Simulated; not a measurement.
**SiGe31: levels at named points**

How do gap and band edges of SiGe31 move from rung to rung, and at what price?

Method: DFT PBEsol, scalar-relativistic, plane waves, PAW.

That is the level of the relaxation; later steps name their own.

### 1 The starting structure

The structure is cubic, space group I-43m (No. 217). The conventional cell has a = 11.301 Å, b = 11.301 Å, c = 11.301 Å, α = 90.00°, β = 90.00°, γ = 90.00°. Si (site symmetry -43m) is surrounded by 4 Ge at 2.45 Å. Ge (site symmetry m) has 4 Ge at 2.45 Å as nearest neighbours. Ge (site symmetry -42m) is surrounded by 4 Ge at 2.45 Å. Ge (site symmetry 3m) is surrounded by 3 Ge at 2.45 Å and 1 Si at 2.45 Å.

As a file:

```
CELL_PARAMETERS angstrom
5.65061 -5.65061 5.65061
5.65061 5.65061 -5.65061
-5.65061 5.65061 5.65061
ATOMIC_POSITIONS crystal
Si 0.25000 0.75000 0.00000
Ge 0.50000 0.50000 0.00000
Ge 0.75000 0.25000 0.00000
Ge 0.00000 0.75000 0.25000
Ge 0.00000 0.00000 0.00000
Ge 0.25000 0.50000 0.25000
Ge 0.50000 0.25000 0.25000
Ge 0.75000 0.75000 0.50000
Ge 0.75000 0.00000 0.25000
Ge 0.00000 0.50000 0.50000
Ge 0.25000 0.25000 0.50000
Ge 0.50000 0.75000 0.75000
Ge 0.50000 0.00000 0.50000
Ge 0.75000 0.50000 0.75000
Ge 0.00000 0.25000 0.75000
Ge 0.25000 0.00000 0.75000
Ge 0.50000 0.00000 0.25000
Ge 0.75000 0.75000 0.25000
Ge 0.00000 0.50000 0.25000
Ge 0.25000 0.00000 0.50000
Ge 0.25000 0.25000 0.25000
Ge 0.50000 0.75000 0.50000
Ge 0.75000 0.50000 0.50000
Ge 0.00000 0.00000 0.75000
Ge 0.00000 0.25000 0.50000
Ge 0.25000 0.75000 0.75000
Ge 0.50000 0.50000 0.75000
Ge 0.75000 0.00000 0.00000
Ge 0.75000 0.25000 0.75000
Ge 0.00000 0.75000 0.00000
Ge 0.25000 0.50000 0.00000
Ge 0.50000 0.25000 0.00000
```

### 2 Probe: one point at the start

File input.yaml:

```yaml
crystal:
  lattice:
    - [5.65061062, -5.65061062, 5.65061062]
    - [5.65061062, 5.65061062, -5.65061062]
    - [-5.65061062, 5.65061062, 5.65061062]
  atoms:
    - { symbol: Si, position: [0.25, 0.75, 0.0] }
    - { symbol: Ge, position: [0.5, 0.5, 0.0] }
    - { symbol: Ge, position: [0.75, 0.25, 0.0] }
    - { symbol: Ge, position: [0.0, 0.75, 0.25] }
    - { symbol: Ge, position: [0.0, 0.0, 0.0] }
    - { symbol: Ge, position: [0.25, 0.5, 0.25] }
    - { symbol: Ge, position: [0.5, 0.25, 0.25] }
    - { symbol: Ge, position: [0.75, 0.75, 0.5] }
    - { symbol: Ge, position: [0.75, 0.0, 0.25] }
    - { symbol: Ge, position: [0.0, 0.5, 0.5] }
    - { symbol: Ge, position: [0.25, 0.25, 0.5] }
    - { symbol: Ge, position: [0.5, 0.75, 0.75] }
    - { symbol: Ge, position: [0.5, 0.0, 0.5] }
    - { symbol: Ge, position: [0.75, 0.5, 0.75] }
    - { symbol: Ge, position: [0.0, 0.25, 0.75] }
    - { symbol: Ge, position: [0.25, 0.0, 0.75] }
    - { symbol: Ge, position: [0.5, 0.0, 0.25] }
    - { symbol: Ge, position: [0.75, 0.75, 0.25] }
    - { symbol: Ge, position: [0.0, 0.5, 0.25] }
    - { symbol: Ge, position: [0.25, 0.0, 0.5] }
    - { symbol: Ge, position: [0.25, 0.25, 0.25] }
    - { symbol: Ge, position: [0.5, 0.75, 0.5] }
    - { symbol: Ge, position: [0.75, 0.5, 0.5] }
    - { symbol: Ge, position: [0.0, 0.0, 0.75] }
    - { symbol: Ge, position: [0.0, 0.25, 0.5] }
    - { symbol: Ge, position: [0.25, 0.75, 0.75] }
    - { symbol: Ge, position: [0.5, 0.5, 0.75] }
    - { symbol: Ge, position: [0.75, 0.0, 0.0] }
    - { symbol: Ge, position: [0.75, 0.25, 0.75] }
    - { symbol: Ge, position: [0.0, 0.75, 0.0] }
    - { symbol: Ge, position: [0.25, 0.5, 0.0] }
    - { symbol: Ge, position: [0.5, 0.25, 0.0] }
basis:
  ecutwfc: 420
kpoints:
  mp_grid: { grid: [2, 2, 2] }
hamiltonian:
  xc: pbesol
scf:
  occupations: { method: gaussian, width: 0.1 }
output:
  forces: true
  stress: true
  eigenvalues: true
```

Launch:

```
> dft run input.yaml --threads 8 --pin off --max-ram 22528MiB --backend cpu --events-out ev --progress --plain --runs-dir out
```

What it wrote, shortened:

```text
[...]
SCF converged after 7 iterations
Free energy (F): -132479.510505 eV
[...]
E sigma→0 (E₀):  -132479.493490 eV
Entropy (-TS):   -0.034029 eV (-1.063 meV/atom)
Fermi energy:    8.432029 eV
[...]
--- Forces (eV/Å), atoms counted from 1 ---
  atom   1  Si    -0.00000000    -0.00000000     0.00000000
  atom   2  Ge     0.00396585     0.00040297    -0.00040297
  atom   3  Ge    -0.00000000     0.00000000    -0.00000000
  atom   4  Ge     0.00040297    -0.00040297     0.00396585
  atom   5  Ge     0.00396585    -0.00040297     0.00040297
  atom   6  Ge     0.00040297     0.00396585    -0.00040297
  atom   7  Ge    -0.00040297    -0.00040297    -0.00396585
  atom   8  Ge    -0.00000000    -0.00000000     0.00000000
[...]
--- Stress (GPa, compression-positive) ---
        0.631441      -0.000000       0.000000
       -0.000000       0.631441       0.000000
       -0.000000       0.000000       0.631441
  P = ⅓ Tr σ = 0.6314 GPa (6.314 kbar)
--- Band table (eV) ---
[...]
```

Run time: 6.7 s. Hardware: 8 threads of Arm Neoverse V2, shared host; peak memory 2.8 GiB.

From the probe: pressure 0.6 GPa, largest force 0.41 eV/Å, gap on this mesh 0.08 eV. The gap decides the next run's mesh: 6×6×6 points and a smearing of 0.01 eV.

### 3 Relaxing cell and atoms

input.yaml: that of step 2 with these lines changed.

```diff
@@ -41,3 +41,3 @@
 kpoints:
-  mp_grid: { grid: [2, 2, 2] }
+  mp_grid: { grid: [6, 6, 6] }
 hamiltonian:
@@ -45,3 +45,3 @@
 scf:
-  occupations: { method: gaussian, width: 0.1 }
+  occupations: { method: gaussian, width: 0.01 }
 output:
@@ -50 +50,6 @@
   eigenvalues: true
+relax:
+  adjacent_minimum: "off"
+  f_tol: 0.005
+  max_steps: 80
+  cell: { stress_tol: 0.05 }
```

Launch:

```
> dft run input.yaml --threads 8 --pin off --max-ram 22528MiB --backend cpu --events-out ev --progress --plain --runs-dir out
```

What it wrote:

```text
Warning: RAYON_NUM_THREADS=8 ignored (pool sized by the plan → 8); use --threads N
Engine: dft, aarch64-unknown-linux-gnu
Pseudopotentials: kind: paw
Pseudopotential: Si, paw, valence charge 4, recommended cutoff 420 eV (normal), Si.paw
Pseudopotential: Ge, paw, valence charge 14, recommended cutoff 420 eV (normal), Ge.paw
Functional definition: PBEsol
  exchange = pbesol_x
  correlation = pbesol_c
Crystal: 32 atoms, lattice volume = 721.682 Å³
Basis set: ecut = 420 eV, 14171 PW (Γ), exchange–correlation on 144×144×144 points (8 copies of the dense FFT grid, shifted against one another)
Bands: 263, of which v1, the nominal top of the filled ones, is band 219 counted from 1 (218 counted from 0)
Symmetry: 24 space group operations
Space group: I-43m (ITA 217), of the structure as read, at distance tolerance 9.0e-5 Å
k-points: 16 of 216 (time reversal used)
Non-local potential: Si, projectors of the file, l = 0: 2, l = 1: 2, l = 2: 2
Non-local potential: Ge, projectors of the file, l = 0: 2, l = 1: 2, l = 2: 3, l = 3: 1
PAW form: soft (Blöchl's): semilocal exchange-correlation on the pseudo side does not see the compensation charge
PAW frozen core: Si, regenerated for the run's functional, and the local potential with it (the file was generated under x = pbe(κ = 0.804, μ = 0.2195149727645171), c = pbe(β = 0.06672455060314922))
PAW frozen core: Ge, regenerated for the run's functional, and the local potential with it (the file was generated under x = pbe(κ = 0.804, μ = 0.2195149727645171), c = pbe(β = 0.06672455060314922))
PAW one-centre angular grid: Si, 110 points (default); XC on 64 Gauss nodes
PAW one-centre angular grid: Ge, 590 points (default); XC on 64 Gauss nodes
Initial density: superposition of atomic densities (neutral atoms: chi_scale 0, normalization atom), corrected by the library's trained network
Initial wavefunctions: pseudopotential atomic-orbital guess
Functional: x = pbesol(κ = 0.804, μ = 0.12345679012345678), c = pbesol(β = 0.046)
SCF iter   1: F=—  HF=-132479.837381 eV  |F-HF|=—  |Δ(HF+E_count)|=         —  Δρ=2.60e-3  dr2=5.82e-2  ethr=1.77e-3  ⟨swp⟩=6.0  Hψ=14521  notcnv=0  defer=112
preconditioner: auto → Resta (q_TF=auto, 2.510 Å⁻¹)  ε∞=2.7  [insulator: Δε(μ)=0.085 eV  Ē_g=22.148 eV  σ=0.010 eV  W_gap=1.00  n_scr=200 (ndim 8)  ℏωp=28.9 eV  f_vac=0.072  D(μ)=0.00/eV (n_scr^D=0)  ε∞_Penn≈2.7]
SCF iter   2: F=—  HF=-132479.809571 eV  |F-HF|=—  |Δ(HF+E_count)|=   2.78e-2  Δρ=1.55e-3  dr2=2.06e-2  ethr=1.33e-5  ⟨swp⟩=2.6  Hψ=6908  notcnv=0  defer=615
SCF iter   3: F=—  HF=-132479.810577 eV  |F-HF|=—  |Δ(HF+E_count)|=   1.01e-3  Δρ=4.33e-4  dr2=1.99e-3  ethr=4.70e-6  ⟨swp⟩=2.0  Hψ=7186  notcnv=0  defer=615
SCF iter   4: F=—  HF=-132479.810109 eV  |F-HF|=—  |Δ(HF+E_count)|=   4.68e-4  Δρ=1.39e-4  dr2=3.10e-4  ethr=4.54e-7  ⟨swp⟩=2.0  Hψ=7185  notcnv=0  defer=615
SCF iter   5: F=—  HF=-132479.810132 eV  |F-HF|=—  |Δ(HF+E_count)|=   2.34e-5  Δρ=5.21e-5  dr2=3.32e-5  ethr=7.08e-8  ⟨swp⟩=2.0  Hψ=7097  notcnv=0  defer=615
SCF iter   6: F=—  HF=-132479.810341 eV  |F-HF|=—  |Δ(HF+E_count)|=   2.08e-4  Δρ=1.92e-5  dr2=4.17e-6  ethr=7.58e-9  ⟨swp⟩=2.0  Hψ=7097  notcnv=0  defer=615
SCF iter   7: F=-132479.810340 eV  HF=-132479.810340 eV  |F-HF|=1.42e-7  |Δ(HF+E_count)|=   1.17e-6  Δρ=4.26e-6  dr2=7.08e-8  ethr=2.28e-11  ⟨swp⟩=9.1  Hψ=22159  notcnv=0
SCF 1 converged in 7 iterations: F = -132479.810340 eV  dr2 = 7.08e-8
relax step   1: F+E_penalty+E_count = -132479.81033973 eV  Δ(F+E_penalty+E_count) = +0.000e0 eV  max|allowed force component| = 2.351e-1 eV/Å  Δτ_max = 0.0000 Å  P = +0.592 GPa  Ω = 721.682 Å³  (7 SCF iters, dr2 threshold 1.00e-7 eV, accepted)
[... 12 lines left out ...]
relax step   2: F+E_penalty+E_count = -132479.85431265 eV  Δ(F+E_penalty+E_count) = -4.397e-2 eV  max|allowed force component| = 2.203e-2 eV/Å  Δτ_max = 0.0401 Å  P = +0.048 GPa  Ω = 727.275 Å³  energy of the carried Pulay correction = -8.113e-4 eV  (5 SCF iters, dr2 threshold 3.20e-6 eV, accepted)
[... 9 lines left out ...]
relax step   3: F+E_penalty+E_count = -132479.85473228 eV  Δ(F+E_penalty+E_count) = -4.196e-4 eV  max|allowed force component| = 3.285e-3 eV/Å  Δτ_max = 0.0025 Å  P = +0.001 GPa  Ω = 727.829 Å³  energy of the carried Pulay correction = -8.913e-4 eV  (5 SCF iters, dr2 threshold 3.03e-8 eV, accepted)
[... 10 lines left out ...]
relax step   4: F+E_penalty+E_count = -132479.85562080 eV  Δ(F+E_penalty+E_count) = -8.885e-4 eV  max|allowed force component| = 3.275e-3 eV/Å  Δτ_max = 0.0000 Å  P = +0.001 GPa  Ω = 727.829 Å³  stress off target by 6.87e-4 GPa  SCF on the basis re-selected at this cell (its energy is not comparable with the rows above)  (6 SCF iters)
basis re-selected at this cell: Δ(F+E_penalty+E_count) = -8.885e-4 eV, ΔP = +0.000 GPa vs the last step (what re-selecting the basis moved, of the pressure what is left beyond the Pulay correction that the steps carried, after the strain that the cell walked since its last selection, with what the two solves' SCF thresholds leave and, on support functions, any second-order correction that the steps lacked; it is no measure of the basis error at this ecutwfc). This SCF's stress stands 6.87e-4 GPa from its target on what of the cell is left free (relax.cell.stress_tol is 5.00e-2 GPa) and its largest allowed force component is 3.27e-3 eV/Å (relax.f_tol is 5.00e-3 eV/Å): within both
SCF converged after 6 iterations
Free energy (F): -132479.855621 eV
Harris-Foulkes:  -132479.855621 eV  (|F-HF|=2.91e-11)
Internal energy: -132479.855541 eV  (E = F + TS)
E sigma→0 (E₀):  -132479.855581 eV
Entropy (-TS):   -0.000079 eV (-0.002 meV/atom)
Fermi energy:    8.273994 eV
--- Per-component energies (eV) ---
  E_band       = -4738.635256
  E_kinetic    = 3496.645589
  E_local      = -77534.382844  (includes V_loc(G=0)·N_el)
  E_nonlocal   = 13050.542055
  E_hartree    = 34008.270383
  E_xc         = -2378.064450
  E_vxc        = -2052.705041  (∫ρ·V_xc dr)
  E_paw        = -61851.733870  (= ΣΔE_a)
  E_vpaw       = -9715.287478  (= ΣTr[D̂ρ^β])
  E_aug_tail   = 0.011421  (compensation charges beyond the density's cutoff)
  E_ewald      = -41299.631410
  E_core_change = 28.487584  (= ΣΔE_core)
  E_smearing   = -0.000079  (= −TS)
  E_closure    = -0.000000  (closes the sum)
  Σ components = -132479.855621   (vs F -132479.855621, Δ=0.00e0)
--- Forces (eV/Å), atoms counted from 1 ---
  atom   1  Si    -0.00000000     0.00000000    -0.00000000
  atom   2  Ge     0.00042628    -0.00043568     0.00043568
  atom   3  Ge    -0.00000000     0.00000000     0.00000000
  atom   4  Ge    -0.00043568     0.00043568     0.00042628
  atom   5  Ge     0.00042628     0.00043568    -0.00043568
  atom   6  Ge    -0.00043568     0.00042628     0.00043568
  atom   7  Ge     0.00043568     0.00043568    -0.00042628
  atom   8  Ge    -0.00000000     0.00000000     0.00000000
  atom   9  Ge     0.00043568    -0.00042628     0.00043568
  atom  10  Ge    -0.00042628    -0.00043568    -0.00043568
  atom  11  Ge    -0.00000000     0.00000000    -0.00000000
  atom  12  Ge     0.00043568    -0.00043568     0.00042628
  atom  13  Ge    -0.00042628     0.00043568     0.00043568
  atom  14  Ge    -0.00043568    -0.00042628    -0.00043568
  atom  15  Ge    -0.00043568    -0.00043568    -0.00042628
  atom  16  Ge     0.00043568     0.00042628    -0.00043568
  atom  17  Ge    -0.00118624    -0.00118624    -0.00118624
  atom  18  Ge    -0.00290749     0.00290749     0.00327460
  atom  19  Ge    -0.00327460    -0.00290749    -0.00290749
  atom  20  Ge     0.00290749     0.00327460    -0.00290749
  atom  21  Ge    -0.00290749     0.00327460     0.00290749
  atom  22  Ge     0.00290749    -0.00290749     0.00327460
  atom  23  Ge     0.00290749     0.00290749    -0.00327460
  atom  24  Ge    -0.00290749    -0.00290749    -0.00327460
  atom  25  Ge     0.00290749    -0.00327460     0.00290749
  atom  26  Ge    -0.00118624     0.00118624     0.00118624
  atom  27  Ge    -0.00290749    -0.00327460    -0.00290749
  atom  28  Ge     0.00327460     0.00290749    -0.00290749
  atom  29  Ge    -0.00327460     0.00290749     0.00290749
  atom  30  Ge     0.00118624    -0.00118624     0.00118624
  atom  31  Ge     0.00118624     0.00118624    -0.00118624
  atom  32  Ge     0.00327460    -0.00290749     0.00290749
  max |Σ_I F_I| component: 2.56e-17 eV/Å
--- Stress (GPa, compression-positive) ---
        0.000687      -0.000000       0.000000
        0.000000       0.000687      -0.000000
        0.000000       0.000000       0.000687
  P = ⅓ Tr σ = 0.0007 GPa (0.007 kbar)
--- Band table (eV; the first three rows and the last of 16) ---
  k-point 0: bands = ["-16.5556", "-16.5556", "-16.5556", "-16.5544", "-16.5544", "-16.5544", "-16.5536", "-16.5536", "-16.5536", "-16.5511", "-16.5511", "-16.5511", "-16.5487", "-16.5487", "-16.5487", "-16.5485", "-16.5478", "-16.5478", "-16.5478", "-16.5475", "-16.5475", "-16.5475", "-16.5447", "-16.5447", "-16.5447", "-16.5415", "-16.5415", "-16.5211", "-16.5211", "-16.5211", "-16.4952", "-16.4952", "-16.4952", "-16.4766", "-16.4766", "-16.4716", "-16.4716", "-16.4712", "-16.4712", "-16.4712", "-16.4705", "-16.4705", "-16.4705", "-16.4665", "-16.4648", "-16.4648", "-16.4648", "-16.4590", "-16.4590", "-16.4589", "-16.4376", "-16.4376", "-16.4376", "-16.4358", "-16.4350", "-16.4350", "-16.4350", "-16.4337", "-16.4337", "-16.4337", "-16.4232", "-16.4232", "-16.4123", "-16.4123", "-16.4123", "-16.4101", "-16.4092", "-16.4092", "-16.4092", "-16.4068", "-16.4068", "-16.4068", "-16.3815", "-16.3815", "-16.3767", "-16.3767", "-16.3767", "-16.3680", "-16.3623", "-16.3623", "-16.3623", "-16.3539", "-16.3539", "-16.3377", "-16.3376", "-16.3376", "-16.3376", "-16.3352", "-16.3352", "-16.3352", "-16.3330", "-16.3330", "-16.3330", "-16.3236", "-16.3236", "-16.3179", "-16.3179", "-16.3178", "-16.3178", "-16.3178", "-16.3178", "-16.3178", "-16.3178", "-16.3171", "-16.3106", "-16.3106", "-16.3106", "-16.3094", "-16.3094", "-16.3079", "-16.3070", "-16.3064", "-16.3064", "-16.3064", "-16.3048", "-16.3048", "-16.3048", "-16.3036", "-16.3036", "-16.3036", "-16.2822", "-16.2822", "-16.2822", "-16.2614", "-16.2614", "-16.2550", "-16.2550", "-16.2550", "-16.2252", "-16.2252", "-16.2211", "-16.2211", "-16.2211", "-16.2199", "-16.2198", "-16.2198", "-16.2198", "-16.2196", "-16.2196", "-16.2196", "-16.2187", "-16.2187", "-16.2187", "-16.2175", "-16.2175", "-16.2175", "-16.2175", "-16.2175", "-16.2175", "-16.2173", "-16.2168", "-16.2168", "-16.2159", "-16.2159", "-16.2159", "-4.4413", "-2.5906", "-2.5906", "-2.5906", "-2.5747", "-2.5747", "-2.5747", "-2.5738", "-2.5738", "-2.5738", "-2.5670", "-2.5670", "-2.3893", "-0.5951", "-0.5951", "-0.5951", "-0.5859", "-0.5859", "-0.4588", "1.7129", "1.7129", "1.7129", "1.7593", "1.7593", "1.7683", "1.7683", "1.7683", "1.7688", "1.7688", "1.7688", "2.0787", "4.3703", "4.3703", "4.3703", "4.4175", "4.4175", "4.4175", "4.4228", "4.4228", "4.4254", "4.4254", "4.4254", "4.4323", "5.2082", "5.2082", "5.2082", "5.2251", "5.2251", "5.2251", "6.7250", "6.7250", "6.7250", "6.7654", "6.7654", "6.7956", "6.7956", "6.7956", "6.8024", "6.8119", "6.8119", "6.8119", "8.2679", "8.2679", "8.2679", "8.2726", "8.9042", "8.9042", "8.9283", "8.9283", "8.9283", "9.0224", "10.1148", "10.1148", "10.1148", "10.1391", "10.1391", "10.1989", "10.1989", "10.1989", "10.2014", "10.2014", "10.2014", "10.3556", "10.7928", "10.7928", "10.7928", "12.9193", "12.9193", "12.9193", "12.9722", "12.9722", "13.0267", "13.0267", "13.0267", "13.0441", "13.0441", "13.0441", "13.0476", "13.1952", "13.1952", "13.1952", "13.3151", "13.3151", "13.3151", "13.3328", "13.3328", "13.3328", "13.3376"]
[... 3 lines left out ...]
--- Relaxed structure (3 steps of the walk, 3 accepted, 1 SCFs on fresh bases) ---
  F+E_penalty+E_count = -132479.85562080 eV   max|allowed force component| = 3.275e-3 eV/Å   (the final SCF, on the basis selected at the relaxed cell)
  cell:  # Å, volume = 727.8291 Å³
    - [5.666607499328597, -5.666607499328597, 5.666607499328597]
    - [5.666607499328597, 5.666607499328597, -5.666607499328597]
    - [-5.666607499328597, 5.666607499328597, 5.666607499328597]
  atoms:
    - { symbol: Si, position: [0.25, 0.7499999999999999, 0.0] }
    - { symbol: Ge, position: [0.49939174574666234, 0.5005967064055353, -1.0842021724855044e-19] }
    - { symbol: Ge, position: [0.7499999999999999, 0.25, 0.0] }
    - { symbol: Ge, position: [0.000596706405535441, 0.75, 0.24939174574666245] }
    - { symbol: Ge, position: [0.0005967064055353817, -0.0006082542533376128, 0.0] }
    - { symbol: Ge, position: [0.25, 0.5005967064055354, 0.2493917457466624] }
    - { symbol: Ge, position: [0.49940329359446456, 0.24879503934112696, 0.24940329359446461] }
    - { symbol: Ge, position: [0.7499999999999999, 0.7499999999999999, 0.49999999999999994] }
    - { symbol: Ge, position: [0.7487950393411269, -0.0005967064055354132, 0.24940329359446464] }
    - { symbol: Ge, position: [0.0006082542533376127, 0.5006082542533377, 0.5012049606588731] }
    - { symbol: Ge, position: [0.24999999999999997, 0.24999999999999997, 0.49999999999999994] }
    - { symbol: Ge, position: [0.49939174574666234, 0.7499999999999999, 0.7505967064055353] }
    - { symbol: Ge, position: [0.4994032935944646, -0.0005967064055353813, 0.498795039341127] }
    - { symbol: Ge, position: [0.7512049606588729, 0.5006082542533377, 0.7506082542533375] }
    - { symbol: Ge, position: [0.0006082542533376034, 0.2512049606588731, 0.7506082542533377] }
    - { symbol: Ge, position: [0.25000000000000006, -0.0006082542533376312, 0.7505967064055354] }
    - { symbol: Ge, position: [0.4957808311164289, -0.004219168883571045, 0.24578083111642893] }
    - { symbol: Ge, position: [0.7503093773549528, 0.7499999999999999, 0.2496220549064389] }
    - { symbol: Ge, position: [0.0003779450935611217, 0.500377945093561, 0.250687322448514] }
    - { symbol: Ge, position: [0.24999999999999997, -0.00037794509356110784, 0.500309377354953] }
    - { symbol: Ge, position: [0.25, 0.25030937735495296, 0.2496220549064389] }
    - { symbol: Ge, position: [0.49962205490643885, 0.7499999999999999, 0.500309377354953] }
    - { symbol: Ge, position: [0.7496906226450469, 0.4993126775514859, 0.49969062264504704] }
    - { symbol: Ge, position: [0.00037794509356114947, 0.000687322448514105, 0.750377945093561] }
    - { symbol: Ge, position: [-0.0006873224485140494, 0.24969062264504702, 0.49969062264504704] }
    - { symbol: Ge, position: [0.25, 0.75, 0.754219168883571] }
    - { symbol: Ge, position: [0.500687322448514, 0.500377945093561, 0.750377945093561] }
    - { symbol: Ge, position: [0.7503093773549528, -0.00037794509356114947, 0.0] }
    - { symbol: Ge, position: [0.749690622645047, 0.2496906226450471, 0.7493126775514859] }
    - { symbol: Ge, position: [0.0042191688835709895, 0.7499999999999999, 0.0] }
    - { symbol: Ge, position: [0.24999999999999992, 0.504219168883571, 0.0] }
    - { symbol: Ge, position: [0.49962205490643885, 0.25030937735495284, 0.0] }
```

Wall time 4.5 min (8 threads of Arm Neoverse V2, shared host); peak memory 7.3 GiB.

Step by step:

| step | E - E(step 1) (eV/cell) | largest force component (eV/Å) | pressure (GPa) | volume (Å³) |
| --- | --- | --- | --- | --- |
| 1 | 0.0000 | 0.2351 | 0.59 | 721.68 |
| 2 | -0.0440 | 0.0220 | 0.05 | 727.27 |
| 3 | -0.0444 | 0.0033 | 0.00 | 727.83 |
| 4 | -0.0453 | 0.0033 | 0.00 | 727.83 |

Step 1 is the start. Step 4 repeats the geometry before it on a plane-wave basis chosen anew for that cell, so its energy need not be comparable with the rows above.

|  | before | after | change |
| --- | --- | --- | --- |
| a (Å) | 9.787 | 9.815 | +0.3 % |
| b (Å) | 9.787 | 9.815 | +0.3 % |
| c (Å) | 9.787 | 9.815 | +0.3 % |
| volume (Å³/atom) | 22.55 | 22.74 | +0.9 % |
| shortest distance (Å) | 2.447 | 2.412 | -1.4 % |
| space group (0.01 Å) | I-43m | I-43m | same |

Forces and stress were held to the start's 24 operations: a distortion of lower symmetry was not tested.

[end of part 1 of 2]
